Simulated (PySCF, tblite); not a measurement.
**C7H10B2: geometry, infrared bands and NMR shifts**

What infrared bands and NMR shifts should C7H10B2 (`B/C1=C/B/C=C\C=C/C1`) show?

Computed with tblite 0.8.0 and PySCF 2.14.0, with density-fitted response routines of our own, on a single molecule in the gas phase. Atoms count from 0, in the outputs and in this text.

**1. The starting structure**

19 atoms, charge 0, multiplicity 1; geometry from: force field or distance geometry start.

Bonds of the start (Å): B0–C1 1.59, C1–C2 1.31, C2–B3 1.58, B3–C4 1.59, C4–C5 1.34, C5–C6 1.48, C6–C7 1.33, C7–C8 1.46, C8–C1 1.50, B0–H9 1.19, B0–H10 1.19, C2–H11 1.09, B3–H12 1.16, C4–H13 1.08, C5–H14 1.08, C6–H15 1.10, C7–H16 1.10, C8–H17 1.13, C8–H18 1.12.

**2. Optimising the geometry with GFN2-xTB**

Job settings and geometry (Å):

```
{"job": {"kind": "relax", "xc": "GFN2-xTB", "basis": "xTB"}, "charge": 0, "multiplicity": 1}
B      2.753000     0.382200    -0.692800
C      1.277800     0.282800    -0.117600
C      0.662100     1.430100    -0.299600
B     -0.803800     1.883600     0.066300
C     -2.137600     1.049400     0.277700
C     -2.407400    -0.264800     0.219600
C     -1.533500    -1.430200    -0.037800
C     -0.233800    -1.689200     0.084000
C      1.024700    -1.062700     0.488600
H      3.437400    -0.589000    -0.617100
H      3.318700     1.407400    -0.495600
H      1.241900     2.200500    -0.808200
H     -0.994600     3.025900    -0.010300
H     -2.996800     1.668500     0.481500
H     -3.441000    -0.510400     0.405200
H     -2.101000    -2.299900    -0.399600
H     -0.076000    -2.730500    -0.239600
H      1.157400    -1.033800     1.607900
H      1.842600    -1.710600     0.079900
```

Run with:

```sh
$ OMP_NUM_THREADS=1 python probes_run.py task.json out
```

One launch serves the whole session: the jobs run in the order shown.

The log of the run:

```text
step      E/eV     max force
  0    -609.53762    3.594
  1    -609.85564    1.847
  2    -609.99290    1.157
  3    -610.10761    0.788
  4    -610.19433    0.836
  5    -610.23278    0.505
  6    -610.25614    0.467
  7    -610.27585    0.416
  8    -610.29414    0.467
  9    -610.31379    0.348
 10    -610.33089    0.429
 11    -610.34714    0.470
 12    -610.36641    0.434
 13    -610.39013    0.407
 14    -610.41441    0.324
 15    -610.43496    0.329
 16    -610.45470    0.468
 17    -610.48148    0.610
 18    -610.51801    0.664
 19    -610.55791    0.567
 20    -610.59947    0.569
 21    -610.63208    0.381
 22    -610.65593    0.417
 23    -610.66102    0.553
 24    -610.69798    0.482
 25    -610.71373    0.326
 26    -610.73590    0.238
 27    -610.75027    0.391
 28    -610.77625    0.476
 29    -610.80070    0.406
 30    -610.81729    0.305
 31    -610.83264    0.471
 32    -610.84947    0.352
 33    -610.89727    0.298
 34    -610.91304    0.253
 35    -610.93068    0.228
 36    -610.94129    0.223
 37    -610.95238    0.187
 38    -610.95975    0.177
 39    -610.96608    0.191
 40    -610.97116    0.155
 41    -610.97519    0.129
 42    -610.97812    0.114
 43    -610.98045    0.114
 44    -610.98264    0.110
 45    -610.98487    0.107
 46    -610.98697    0.102
 47    -610.98880    0.107
 48    -610.99026    0.103
 49    -610.99136    0.079
 50    -610.99220    0.059
 51    -610.99293    0.078
 52    -610.99374    0.084
 53    -610.99470    0.090
 54    -610.99575    0.093
 55    -610.99674    0.069
 56    -610.99760    0.054
 57    -610.99838    0.060
 58    -610.99918    0.061
 59    -610.99995    0.059
 60    -611.00062    0.059
 61    -611.00117    0.048
 62    -611.00160    0.052
 63    -611.00198    0.052
 64    -611.00235    0.058
 65    -611.00274    0.057
 66    -611.00318    0.048
 67    -611.00362    0.048
 68    -611.00399    0.038
 69    -611.00427    0.043
 70    -611.00452    0.039
 71    -611.00481    0.035
 72    -611.00512    0.036
 73    -611.00541    0.034
 74    -611.00563    0.037
 75    -611.00581    0.030
 76    -611.00596    0.029
 77    -611.00612    0.032
 78    -611.00632    0.039
 79    -611.00661    0.044
 80    -611.00694    0.045
 81    -611.00727    0.042
 82    -611.00759    0.041
 83    -611.00795    0.043
 84    -611.00841    0.050
 85    -611.00895    0.062
 86    -611.00949    0.055
 87    -611.00993    0.044
 88    -611.01027    0.036
 89    -611.01052    0.034
 90    -611.01071    0.033
 91    -611.01085    0.028
 92    -611.01102    0.032
 93    -611.01125    0.034
 94    -611.01154    0.037
 95    -611.01181    0.037
 96    -611.01201    0.034
 97    -611.01220    0.029
 98    -611.01240    0.031
 99    -611.01256    0.019
100    -611.01265    0.020
101    -611.01271    0.021
102    -611.01279    0.021
103    -611.01289    0.024
104    -611.01296    0.016
105    -611.01299    0.010
106    -611.01301    0.009
```

Step by step: (not every step is listed)

```csv
step,energy from step 0 (eV),largest force (eV/Å)
0,0.0000,3.5943
1,-0.3180,1.8466
2,-0.4553,1.1573
3,-0.5700,0.7876
4,-0.6567,0.8361
5,-0.6952,0.5047
6,-0.7185,0.4666
7,-0.7382,0.4162
8,-0.7565,0.4665
17,-0.9439,0.6103
26,-1.1983,0.2382
35,-1.3931,0.2280
44,-1.4450,0.1104
53,-1.4571,0.0900
62,-1.4640,0.0516
71,-1.4672,0.0353
80,-1.4693,0.0453
89,-1.4729,0.0342
98,-1.4748,0.0307
101,-1.4751,0.0212
102,-1.4752,0.0211
103,-1.4753,0.0242
104,-1.4753,0.0155
105,-1.4754,0.0100
106,-1.4754,0.0085
```

Close pairs (by a distance rule), those that changed most:

```
  bond  before (Å)  after (Å)  change (Å)
 B3–C4       1.587      1.537      -0.050
 B0–C1       1.586      1.539      -0.047
 C5–C6       1.479      1.435      -0.044
 C1–C2       1.315      1.356      +0.042
C8–H17       1.128      1.090      -0.037
 C2–B3       1.577      1.542      -0.035
C8–H18       1.121      1.089      -0.031
 C7–C8       1.463      1.485      +0.023
```

The next job starts from the end point, and lists it.

**3. Harmonic vibrations with GFN2-xTB**

Job settings and geometry (Å):

```
{"job": {"kind": "ir", "xc": "GFN2-xTB", "basis": "xTB"}, "charge": 0, "multiplicity": 1}
B      2.656822     0.010601    -0.840024
C      1.350560     0.321312    -0.086993
C      0.608164     1.433524    -0.313394
B     -0.755045     1.825310     0.292042
C     -1.972421     0.906210     0.482258
C     -2.200398    -0.380699     0.118599
C     -1.296007    -1.386396    -0.361846
C     -0.009576    -1.574078    -0.030993
C      0.777357    -0.701010     0.877231
H      3.086742    -1.078455    -0.858653
H      3.227206     0.862249    -1.404132
H      1.050082     2.161010    -0.988588
H     -0.904217     2.963541     0.556854
H     -2.863967     1.406632     0.855488
H     -3.227460    -0.737839     0.170646
H     -1.760494    -2.135861    -0.994007
H      0.521215    -2.408216    -0.470751
H      0.135192    -0.215818     1.612902
H      1.566444    -1.262767     1.375900
```

The log of the run:

```text
mode    cm-1     km/mol
  1      75.1      0.49
  2     145.3      5.00
  3     160.0      1.41
  4     216.9      0.79
  5     241.1      1.22
  6     264.4      0.65
  7     306.5      0.57
  8     355.6      2.93
  9     434.6      2.08
 10     458.6     21.83
 11     502.4      1.35
 12     608.3      2.18
 13     661.6      8.00
 14     722.8     57.96
 15     773.1     13.18
 16     776.5      5.82
 17     818.0    218.41
 18     835.1     32.26
 19     847.6     15.92
 20     858.2      9.70
 21     868.9     11.47
 22     922.0      0.46
 23     955.9      2.93
 24     967.8      1.77
 25     975.9      1.95
 26    1022.3      3.16
 27    1075.9      2.47
 28    1121.8      2.70
 29    1159.8     21.68
 30    1208.0     71.82
 31    1224.8     57.14
 32    1249.3     34.98
 33    1262.1      4.34
 34    1286.8      6.84
 35    1303.8     19.11
 36    1358.7     11.55
 37    1413.7      2.86
 38    1462.2      2.59
 39    1561.8     28.10
 40    1568.6     73.75
 41    1642.6     17.90
 42    2569.7    204.14
 43    2627.9    155.24
 44    2658.0    133.98
 45    2976.0     26.42
 46    2987.2     20.35
 47    2997.7     90.90
 48    2998.7     55.03
 49    3007.5     46.53
 50    3026.9     38.45
 51    3059.8     45.99
```

Which atoms move in the most intense modes:

```csv
cm⁻¹,km/mol,atoms
723,58.0,"B3 22 %, H16 14 %, H15 13 %, H12 12 %"
818,218.4,"H9 29 %, H10 27 %, B0 23 %"
1208,71.8,"B3 43 %, H12 14 %, H14 14 %"
1569,73.8,"C5 46 %, C4 32 %"
2570,204.1,H12 92 %
2628,155.2,"H9 63 %, H10 32 %"
2658,134.0,"H10 60 %, H9 29 %, B0 11 %"
2998,90.9,"H13 64 %, H14 19 %"
```

**4. NMR shieldings: PBE0/pcSseg-1**

Settings changed since step 3:

```diff
@@ -1,2 +1,2 @@
-{"job": {"kind": "ir", "xc": "GFN2-xTB", "basis": "xTB"}, "charge": 0, "multiplicity": 1}
+{"job": {"kind": "nmr", "xc": "PBE0", "basis": "pcSseg-1"}, "charge": 0, "multiplicity": 1}
 B      2.656822     0.010601    -0.840024
```

With the program's defaults for keys left out, this is: GIAO PBE0/pcSseg-1 NMR shielding, non-relativistic, gas phase.

The log of the run:

```text
coarse grid: 15976 points
cycle   1  E = -321.8321987860  dE =  1.157e+00  |g| = 3.845e-01  |ddm| = 3.977e+00
cycle   2  E = -321.8205647022  dE =  1.163e-02  |g| = 4.478e-01  |ddm| = 8.962e-01
cycle   3  E = -321.8747393147  dE = -5.417e-02  |g| = 1.155e-01  |ddm| = 5.630e-01
cycle   4  E = -321.8780966958  dE = -3.357e-03  |g| = 4.807e-02  |ddm| = 1.489e-01
cycle   5  E = -321.8787227298  dE = -6.260e-04  |g| = 1.312e-02  |ddm| = 6.052e-02
cycle   6  E = -321.8787616245  dE = -3.889e-05  |g| = 5.434e-03  |ddm| = 1.468e-02
cycle   7  E = -321.8787692954  dE = -7.671e-06  |g| = 1.153e-03  |ddm| = 5.949e-03
final grid: 154592 points
cycle   8  E = -321.9305736843  dE = -5.424e-05  |g| = 8.538e-03  |ddm| = 3.942e-02
cycle   9  E = -321.9305653462  dE =  8.338e-06  |g| = 1.028e-02  |ddm| = 1.889e-02
cycle  10  E = -321.9305938339  dE = -2.849e-05  |g| = 1.473e-03  |ddm| = 1.105e-02
cycle  11  E = -321.9305943772  dE = -5.433e-07  |g| = 5.399e-04  |ddm| = 1.831e-03
cycle  12  E = -321.9305944570  dE = -7.973e-08  |g| = 1.037e-04  |ddm| = 5.973e-04
cycle  13  E = -321.9305944590  dE = -2.034e-09  |g| = 6.643e-05  |ddm| = 1.577e-04
cycle  14  E = -321.9305944601  dE = -1.161e-09  |g| = 1.398e-05  |ddm| = 6.804e-05
cycle  15  E = -321.9305944602  dE = -4.559e-11  |g| = 4.062e-06  |ddm| = 1.478e-05
converged SCF energy = -321.9305944602

GIAO shielding tensors (ppm)
atom      isotropic    diamagn.    paramagn.     s11        s22        s33       span
  0 B       25.580     193.699    -168.119    -26.261    -14.849    117.849    144.110
  1 C       15.163     258.636    -243.473   -103.462      1.636    147.314    250.777
  2 C        7.204     255.124    -247.920   -109.811    -12.470    143.893    253.705
  3 B       44.939     192.652    -147.712     -9.372     15.852    128.339    137.711
  4 C       37.468     256.085    -218.617    -89.852     23.880    178.375    268.227
  5 C       26.668     253.506    -226.838    -93.440     21.399    152.044    245.484
  6 C       51.917     255.165    -203.247    -57.979     56.738    156.993    214.972
  7 C       39.200     259.447    -220.247    -38.681      3.757    152.523    191.203
  8 C      144.777     250.418    -105.641    115.428    146.783    172.120     56.691
  9 H       24.438      30.817      -6.379     17.992     26.673     28.650     10.658
 10 H       24.723      30.098      -5.375     19.786     26.788     27.595      7.809
 11 H       23.417      31.545      -8.128     19.412     23.311     27.527      8.115
 12 H       24.693      29.686      -4.993     20.932     25.829     27.318      6.386
 13 H       23.894      29.036      -5.142     21.006     23.267     27.410      6.405
 14 H       23.739      28.363      -4.624     20.172     23.333     27.711      7.538
 15 H       24.761      30.362      -5.601     21.749     24.386     28.147      6.398
 16 H       24.784      32.542      -7.758     21.147     25.387     27.818      6.671
 17 H       30.440      32.848      -2.408     25.541     29.456     36.322     10.781
 18 H       28.066      31.982      -3.916     24.334     25.862     34.001      9.667
```

Wall time 78 s (1 thread of Arm Neoverse N1, shared host); peak memory 0.9 GiB.

The references, computed at this level on geometries of the same kind, shield at (ppm): ¹H TMS 31.72, ¹³C TMS 186.9, ¹¹B BF3·OEt2 100.1. Their shielding less the atom's gives the shift. The references are single molecules in the gas phase. Atoms listed in one row are averaged.

| atoms | environment | σ (ppm) | δ (ppm) | δ scaled to CDCl3 |
| --- | --- | --- | --- | --- |
| C2 | alkene CH | 7.2 | 179.7 | 173.5 |
| C1 | fully substituted alkene carbon | 15.2 | 171.8 | 165.7 |
| C5 | alkene CH | 26.7 | 160.3 | 154.5 |
| C4 | alkene CH | 37.5 | 149.5 | 144.0 |
| C7 | alkene CH | 39.2 | 147.7 | 142.3 |
| C6 | alkene CH | 51.9 | 135.0 | 129.9 |
| C8 | allylic sp3 CH2 | 144.8 | 42.1 | 39.2 |
| H11 | hydrogen on an alkene CH | 23.42 | 8.30 | 7.93 |
| H14 | hydrogen on an alkene CH | 23.74 | 7.98 | 7.63 |
| H13 | hydrogen on an alkene CH | 23.89 | 7.82 | 7.48 |
| H9, H10 | hydrogen on a boron bonded to C | 24.58 | 7.14 | – |
| H12 | hydrogen on a boron bonded to 2 C, in a 8-membered ring | 24.69 | 7.02 | – |
| H15 | hydrogen on an alkene CH | 24.76 | 6.96 | 6.66 |
| H16 | hydrogen on an alkene CH | 24.78 | 6.93 | 6.64 |
| H17, H18 | hydrogen on an allylic sp3 CH2 | 29.25 | 2.46 | 2.43 |
| B0 | boron bonded to C, 2 H | 25.6 | 74.5 | – |
| B3 | boron bonded to 2 C, H, in a 8-membered ring | 44.9 | 55.1 | – |

The scaled column applies a straight-line fit of computed shieldings to shifts measured in CDCl3 (root-mean-square error 0.16 ppm for H, 1.9 ppm for C).

Charges from the same density, by scheme (e):

| atoms | Mulliken | IAO | Hirshfeld | ESP fit |
| --- | --- | --- | --- | --- |
| B0 | 0.23 | 0.00 | 0.13 | 0.30 |
| C1 | -0.42 | -0.08 | -0.04 | 0.03 |
| C2 | -0.20 | -0.20 | -0.08 | -0.37 |
| B3 | 0.38 | 0.05 | 0.11 | 0.45 |
| C4 | -0.35 | -0.28 | -0.12 | -0.40 |
| C5 | -0.08 | -0.08 | 0.00 | 0.07 |
| C6 | -0.12 | -0.17 | -0.05 | -0.22 |
| C7 | -0.14 | -0.09 | 0.00 | -0.06 |
| C8 | -0.08 | -0.27 | -0.07 | -0.29 |

Mayer bond orders: B0–C1 1.03, C1–C2 1.73, C2–B3 1.03, B3–C4 1.09, C4–C5 1.71, C5–C6 1.21, C6–C7 1.76, C7–C8 1.04, C8–C1 0.99.

Ring of atoms C1, C2, B3, C4, C5, C6, C7, C8: NICS(0) -2.7, NICS(1) -6.5, NICS(1)zz -10.4 ppm (means of both faces).

**5. Results**

| quantity | value |
| --- | --- |
| strongest single infrared mode (GFN2-xTB) | 818 cm⁻¹, 218 km/mol |
| zero-point energy (GFN2-xTB) | 92.3 kcal/mol |
| ¹³C shifts against TMS (PBE0/pcSseg-1) | 179.7, 171.8, 160.3, 149.5, 147.7, 135.0, 42.1 ppm |
| ¹H shifts against TMS (PBE0/pcSseg-1, means over atoms taken as alike) | 8.30, 7.98, 7.82, 7.14, 7.02, 6.96, 6.93, 2.46 ppm |
| ¹¹B shifts against BF3·OEt2 (PBE0/pcSseg-1) | 74.5, 55.1 ppm |

What this shows: The optimisation took 106 steps and gained 1.475 eV; among the close pairs (by a distance rule), B3–C4 changed most, from 1.587 to 1.537 Å. No mode is imaginary among the 51: a minimum at this level. The strongest single mode, at 818 cm⁻¹, is spread over several atoms, H9, H10, B0 among them. GFN2-xTB is a fitted tight-binding method: band positions and strengths are rough. Its intensities can rank the bands wrongly. At PBE0/pcSseg-1: The largest span, 268 ppm, is at C4, where the paramagnetic term is -219 ppm.
